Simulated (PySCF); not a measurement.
# C₅H₄N₂O₂: runs on many settings

Which settings matter for C₅H₄N₂O₂ (`O=C(O)c1ncccn1`), and how do bad ones show?

Programs: PySCF 2.14.0, with density-fitted response routines of our own. Each step states its level of theory. These are calculated values for one molecule in the gas phase, unless marked as measured. Atoms are numbered from 0 throughout.

**1. Starting geometry**

13 atoms, charge 0, multiplicity 1; geometry from: GFN2-xTB.

Bonds of the start (Å): O0–C1 1.20, C1–O2 1.33, C1–C3 1.50, C3–N4 1.33, N4–C5 1.32, C5–C6 1.39, C6–C7 1.39, C7–N8 1.32, N8–C3 1.33, O2–H9 0.97, C5–H10 1.08, C6–H11 1.08, C7–H12 1.08.

**2. Nuclear shieldings: PBE0/6-31G-J**

The job: settings as JSON, then the geometry in Å.

```
{"job": {"kind": "nmr", "xc": "PBE0", "basis": "6-31G-J", "pop": false, "scf": {"damp": 0.3, "conv": 1e-08}}, "charge": 0, "multiplicity": 1}
O      2.514894    -1.522654     0.419032
C      2.029321    -0.475636     0.088241
O      2.749254     0.579658    -0.287982
C      0.554708    -0.197788     0.046777
N      0.165445     1.005700    -0.349188
C     -1.134762     1.234222    -0.380284
C     -2.062280     0.265702    -0.018948
C     -1.542293    -0.960004     0.377943
N     -0.242939    -1.190911     0.411863
H      3.696513     0.368443    -0.252279
H     -1.433151     2.222753    -0.704822
H     -3.122557     0.455068    -0.045903
H     -2.176540    -1.784067     0.677824
```

Level: GIAO PBE0/6-31G-J NMR shielding, non-relativistic, gas phase.

The run is started by

```
> OMP_NUM_THREADS=1 python probes_run.py task.json out
```

One launch serves the whole session: the jobs run in the order shown.

Log:

```text
damping 0.30 in the first 6 cycles
final grid: 121928 points
cycle   1  E = -452.0891514337  dE =  2.148e+00  |g| = 9.843e-01  |ddm| = 4.393e+00
cycle   2  E = -452.0996334795  dE = -1.048e-02  |g| = 1.026e+00  |ddm| = 2.338e+00
cycle   3  E = -452.0935681797  dE =  6.065e-03  |g| = 1.019e+00  |ddm| = 1.952e+00
cycle   4  E = -451.9733451570  dE =  1.202e-01  |g| = 1.291e+00  |ddm| = 2.341e+00
cycle   5  E = -451.8978013409  dE =  7.554e-02  |g| = 1.422e+00  |ddm| = 2.679e+00
cycle   6  E = -449.7208909172  dE =  2.177e+00  |g| = 3.378e+00  |ddm| = 5.790e+00
cycle   7  E = -441.2891216633  dE =  8.432e+00  |g| = 5.841e+00  |ddm| = 9.144e+00
cycle   8  E = -451.2171359660  dE = -9.928e+00  |g| = 2.107e+00  |ddm| = 6.819e+00
cycle   9  E = -452.1927203927  dE = -9.756e-01  |g| = 6.836e-01  |ddm| = 3.128e+00
cycle  10  E = -452.2608259285  dE = -6.811e-02  |g| = 4.076e-01  |ddm| = 9.220e-01
cycle  11  E = -452.2937017018  dE = -3.288e-02  |g| = 9.354e-02  |ddm| = 4.243e-01
cycle  12  E = -452.2959984001  dE = -2.297e-03  |g| = 3.529e-02  |ddm| = 1.702e-01
cycle  13  E = -452.2962321171  dE = -2.337e-04  |g| = 1.311e-02  |ddm| = 4.342e-02
cycle  14  E = -452.2962728025  dE = -4.069e-05  |g| = 4.849e-03  |ddm| = 1.822e-02
cycle  15  E = -452.2962780486  dE = -5.246e-06  |g| = 2.068e-03  |ddm| = 6.640e-03
cycle  16  E = -452.2962788824  dE = -8.338e-07  |g| = 6.716e-04  |ddm| = 2.537e-03
cycle  17  E = -452.2962789849  dE = -1.025e-07  |g| = 1.305e-04  |ddm| = 8.511e-04
cycle  18  E = -452.2962789879  dE = -2.994e-09  |g| = 7.376e-05  |ddm| = 2.488e-04
converged SCF energy = -452.2962789879

GIAO shielding tensors (ppm)
atom      isotropic    diamagn.    paramagn.     s11        s22        s33       span
  0 O     -133.030     394.439    -527.469   -406.184   -304.854    311.949    718.134
  1 C       22.991     246.697    -223.706    -85.152     72.457     81.667    166.818
  2 O      112.749     385.933    -273.184    -58.469    164.723    231.993    290.462
  3 C       30.099     256.703    -226.603    -74.468     35.055    129.711    204.179
  4 N      -82.746     331.857    -414.603   -413.457   -146.470    311.690    725.147
  5 C       32.090     257.588    -225.498    -79.970     13.799    162.440    242.410
  6 C       65.665     263.123    -197.458    -46.650     53.032    190.613    237.263
  7 C       31.932     257.747    -225.815    -79.126     12.519    162.403    241.529
  8 N      -84.486     332.464    -416.950   -419.591   -148.422    314.554    734.145
  9 H       26.739      28.936      -2.196     21.719     25.111     33.388     11.670
 10 H       23.567      29.291      -5.724     20.466     23.366     26.869      6.402
 11 H       25.326      29.028      -3.703     24.115     24.505     27.358      3.243
 12 H       23.506      29.099      -5.594     20.370     23.301     26.847      6.476
```

Wall time 15 s (1 thread of Arm Neoverse V1, shared host).

Shifts follow as δ = σ(reference) − σ, with reference shieldings (ppm) from runs at the same level and on the same kind of geometry: ¹⁵N NH3 254.7, ¹⁷O H2O 311.1. The references are single molecules in the gas phase, so shifts against H2O, NH3, PH3, H3PO4 or CFCl3 are not on the usual liquid scales and can be off by tens of ppm. Atoms listed in one row are averaged.

| atoms | environment | σ (ppm) | δ (ppm) |
| --- | --- | --- | --- |
| C1 | carboxylic acid carbon | 23.0 | – |
| C3 | substituted aromatic carbon next to a ring nitrogen | 30.1 | – |
| C5, C7 | aromatic CH next to a ring nitrogen | 32.0 | – |
| C6 | aromatic CH | 65.7 | – |
| H10, H12 | hydrogen on an aromatic CH next to a ring nitrogen | 23.54 | – |
| H11 | hydrogen on an aromatic CH | 25.33 | – |
| H9 | hydrogen on an acid hydroxyl oxygen | 26.74 | – |
| O0 | carbonyl oxygen | -133.0 | 444.1 |
| O2 | acid hydroxyl oxygen | 112.7 | 198.4 |
| N4, N8 | pyridine-type ring nitrogen | -83.6 | 338.3 |

Ring of atoms C3, N4, C5, C6, C7, N8: NICS(0) -4.8, NICS(1) -10.7, NICS(1)zz -25.7 ppm (means of both faces).

**3. Spin-spin couplings: PBE0/pcSseg-1**

The job, as its differences from that of step 2:

```diff
@@ -1,2 +1,2 @@
-{"job": {"kind": "nmr", "xc": "PBE0", "basis": "6-31G-J", "pop": false, "scf": {"damp": 0.3, "conv": 1e-08}}, "charge": 0, "multiplicity": 1}
+{"job": {"kind": "j", "xc": "PBE0", "basis": "pcSseg-1", "scf": {"level_shift": 0.9, "max_cycle": 91}}, "charge": 0, "multiplicity": 1}
 O      2.514894    -1.522654     0.419032
```

Method: PBE0/pcSseg-1 indirect spin-spin coupling, non-relativistic, gas phase.

Log:

```text
final grid: 121928 points
cycle   1  E = -451.8835703643  dE =  2.261e+00  |g| = 1.387e+00  |ddm| = 3.467e+00
cycle   2  E = -452.2761019394  dE = -3.925e-01  |g| = 5.597e-01  |ddm| = 1.068e+00
cycle   3  E = -452.3250408208  dE = -4.894e-02  |g| = 2.224e-01  |ddm| = 3.980e-01
cycle   4  E = -452.3357551552  dE = -1.071e-02  |g| = 9.841e-02  |ddm| = 1.971e-01
cycle   5  E = -452.3385800144  dE = -2.825e-03  |g| = 4.247e-02  |ddm| = 1.077e-01
cycle   6  E = -452.3394115922  dE = -8.316e-04  |g| = 2.371e-02  |ddm| = 6.269e-02
cycle   7  E = -452.3397447868  dE = -3.332e-04  |g| = 1.546e-02  |ddm| = 3.857e-02
cycle   8  E = -452.3399028533  dE = -1.581e-04  |g| = 1.049e-02  |ddm| = 2.480e-02
cycle   9  E = -452.3399780455  dE = -7.519e-05  |g| = 7.853e-03  |ddm| = 1.652e-02
cycle  10  E = -452.3400168549  dE = -3.881e-05  |g| = 6.174e-03  |ddm| = 1.038e-02
cycle  11  E = -452.3400382605  dE = -2.141e-05  |g| = 4.606e-03  |ddm| = 6.637e-03
cycle  12  E = -452.3400491049  dE = -1.084e-05  |g| = 3.821e-03  |ddm| = 4.516e-03
cycle  13  E = -452.3400554349  dE = -6.330e-06  |g| = 2.954e-03  |ddm| = 3.064e-03
cycle  14  E = -452.3400588083  dE = -3.373e-06  |g| = 2.383e-03  |ddm| = 2.137e-03
cycle  15  E = -452.3400607590  dE = -1.951e-06  |g| = 1.897e-03  |ddm| = 1.512e-03
cycle  16  E = -452.3400619075  dE = -1.149e-06  |g| = 1.466e-03  |ddm| = 1.086e-03
cycle  17  E = -452.3400625598  dE = -6.523e-07  |g| = 1.139e-03  |ddm| = 7.952e-04
cycle  18  E = -452.3400629358  dE = -3.760e-07  |g| = 8.760e-04  |ddm| = 5.824e-04
cycle  19  E = -452.3400631503  dE = -2.145e-07  |g| = 6.765e-04  |ddm| = 4.301e-04
cycle  20  E = -452.3400632743  dE = -1.239e-07  |g| = 5.213e-04  |ddm| = 3.211e-04
cycle  21  E = -452.3400633465  dE = -7.222e-08  |g| = 4.001e-04  |ddm| = 2.430e-04
cycle  22  E = -452.3400633884  dE = -4.193e-08  |g| = 3.058e-04  |ddm| = 1.818e-04
cycle  23  E = -452.3400634127  dE = -2.428e-08  |g| = 2.339e-04  |ddm| = 1.375e-04
cycle  24  E = -452.3400634268  dE = -1.411e-08  |g| = 1.785e-04  |ddm| = 1.045e-04
cycle  25  E = -452.3400634350  dE = -8.218e-09  |g| = 1.357e-04  |ddm| = 7.946e-05
cycle  26  E = -452.3400634398  dE = -4.740e-09  |g| = 1.032e-04  |ddm| = 6.006e-05
cycle  27  E = -452.3400634425  dE = -2.754e-09  |g| = 7.843e-05  |ddm| = 4.578e-05
cycle  28  E = -452.3400634441  dE = -1.600e-09  |g| = 5.975e-05  |ddm| = 3.490e-05
cycle  29  E = -452.3400634450  dE = -9.284e-10  |g| = 4.575e-05  |ddm| = 2.669e-05
cycle  30  E = -452.3400634456  dE = -5.422e-10  |g| = 3.491e-05  |ddm| = 2.041e-05
cycle  31  E = -452.3400634459  dE = -3.176e-10  |g| = 2.666e-05  |ddm| = 1.561e-05
level shift removed, Fock matrix diagonalised once more
converged SCF energy = -452.3400634459

Indirect spin-spin couplings (Hz)
  i      j    bonds     total        FC       PSO       DSO        SD
  0 O    9 H    3      2.726    -0.067     2.759     0.033         -
  0 O   11 H    6      0.338     0.236    -0.051     0.153         -
  1 C    9 H    2     -3.602    -2.064    -1.067    -0.471         -
  1 C   10 H    4     -0.461    -0.437     0.231    -0.255         -
  1 C   11 H    5      1.282     1.330     0.227    -0.275         -
  1 C   12 H    4     -0.440    -0.402     0.216    -0.253         -
  2 O    9 H    1    -82.067   -71.963    -9.696    -0.408         -
  3 C    9 H    3      7.902     8.026     0.504    -0.628         -
  3 C   10 H    3      9.824    10.032     0.316    -0.524         -
  3 C   11 H    4     -2.220    -2.332     0.529    -0.417         -
  3 C   12 H    3      9.929    10.133     0.320    -0.524         -
  4 N    9 H    4     -0.213    -0.229    -0.187     0.204         -
  4 N   10 H    2     -8.061    -9.318     1.154     0.103         -
  4 N   11 H    3     -1.304    -1.291    -0.230     0.217         -
  4 N   12 H    4      0.833     0.838    -0.207     0.202         -
  5 C   10 H    1    175.625   174.936    -0.284     0.973         -
  5 C   11 H    2     -0.913     0.419    -1.016    -0.316         -
  5 C   12 H    3      4.719     4.866     0.362    -0.508         -
  6 C    9 H    6     -0.199    -0.087     0.247    -0.360         -
  6 C   10 H    2      4.156     5.230    -0.723    -0.350         -
  6 C   11 H    1    161.930   161.037     0.016     0.878         -
  6 C   12 H    2      4.295     5.356    -0.709    -0.351         -
  7 C    9 H    5      0.668     0.756     0.308    -0.396         -
  7 C   10 H    3      4.756     4.901     0.363    -0.508         -
  7 C   11 H    2     -0.841     0.479    -1.003    -0.318         -
  7 C   12 H    1    176.331   175.647    -0.286     0.970         -
  8 N    9 H    4     -0.993    -1.031    -0.148     0.186         -
  8 N   10 H    4      0.862     0.865    -0.207     0.203         -
  8 N   11 H    3     -1.318    -1.299    -0.238     0.219         -
  8 N   12 H    2     -8.162    -9.429     1.162     0.106         -
  9 H   10 H    6     -0.186     0.025     1.138    -1.349         -
  9 H   11 H    7     -0.200     0.029     1.057    -1.286         -
  9 H   12 H    6     -0.214     0.020     1.101    -1.335         -
 10 H   11 H    3      3.360     3.557     0.381    -0.578         -
 10 H   12 H    4      1.678     2.004     1.642    -1.967         -
 11 H   12 H    3      3.313     3.508     0.395    -0.590         -
```

Wall time 31 s (1 thread of Arm Neoverse V1, shared host); peak memory 0.86 GiB.

Despite a large level shift, the SCF converged in 31 cycles.

This basis has no tight s functions, so the Fermi-contact terms are rough.

Beyond four bonds or across contacts, the largest of 1 Hz or more: C1–H11 1.3 Hz.

A choice of the couplings up to four bonds, sorted by the number of bonds, with means over like pairs; isotopes 13C, 1H, 15N, 17O:

| pair | bonds | J (Hz) | Fermi contact (Hz) | dihedral (°) |
| --- | --- | --- | --- | --- |
| C5–H10 | 1 | 176.0 | 175.3 | – |
| C6–H11 | 1 | 161.9 | 161.0 | – |
| O2–H9 | 1 | -82.1 | -72.0 | – |
| N4–H10 | 2 | -8.1 | -9.4 | – |
| C6–H10 | 2 | 4.2 | 5.3 | – |
| C1–H9 | 2 | -3.6 | -2.1 | – |
| C3–H10 | 3 | 9.9 | 10.1 | 180 |
| C3–H9 | 3 | 7.9 | 8.0 | -180 |
| C5–H12 | 3 | 4.7 | 4.9 | -180 |
| H10–H11 | 3 | 3.3 | 3.5 | 0 |
| O0–H9 | 3 | 2.7 | -0.1 | 0 |
| N4–H11 | 3 | -1.3 | -1.3 | -180 |
| C3–H11 | 4 | -2.2 | -2.3 | – |
| H10–H12 | 4 | 1.7 | 2.0 | – |

The spin-dipole term was not solved, so all couplings lack that part.

The response was solved for the nuclei of H alone, so couplings that need other nuclei can be missing.

Quadrupole couplings from the field gradients of the same density:

| atom | isotope | eQq/h (MHz) | η |
| --- | --- | --- | --- |
| O0 | 17O | 10.0 | 0.23 |
| O2 | 17O | -9.965 | 0.39 |
| N8 | 14N | -5.640 | 0.41 |
| N4 | 14N | -5.601 | 0.41 |

(Part 1 of 2 ends here.)
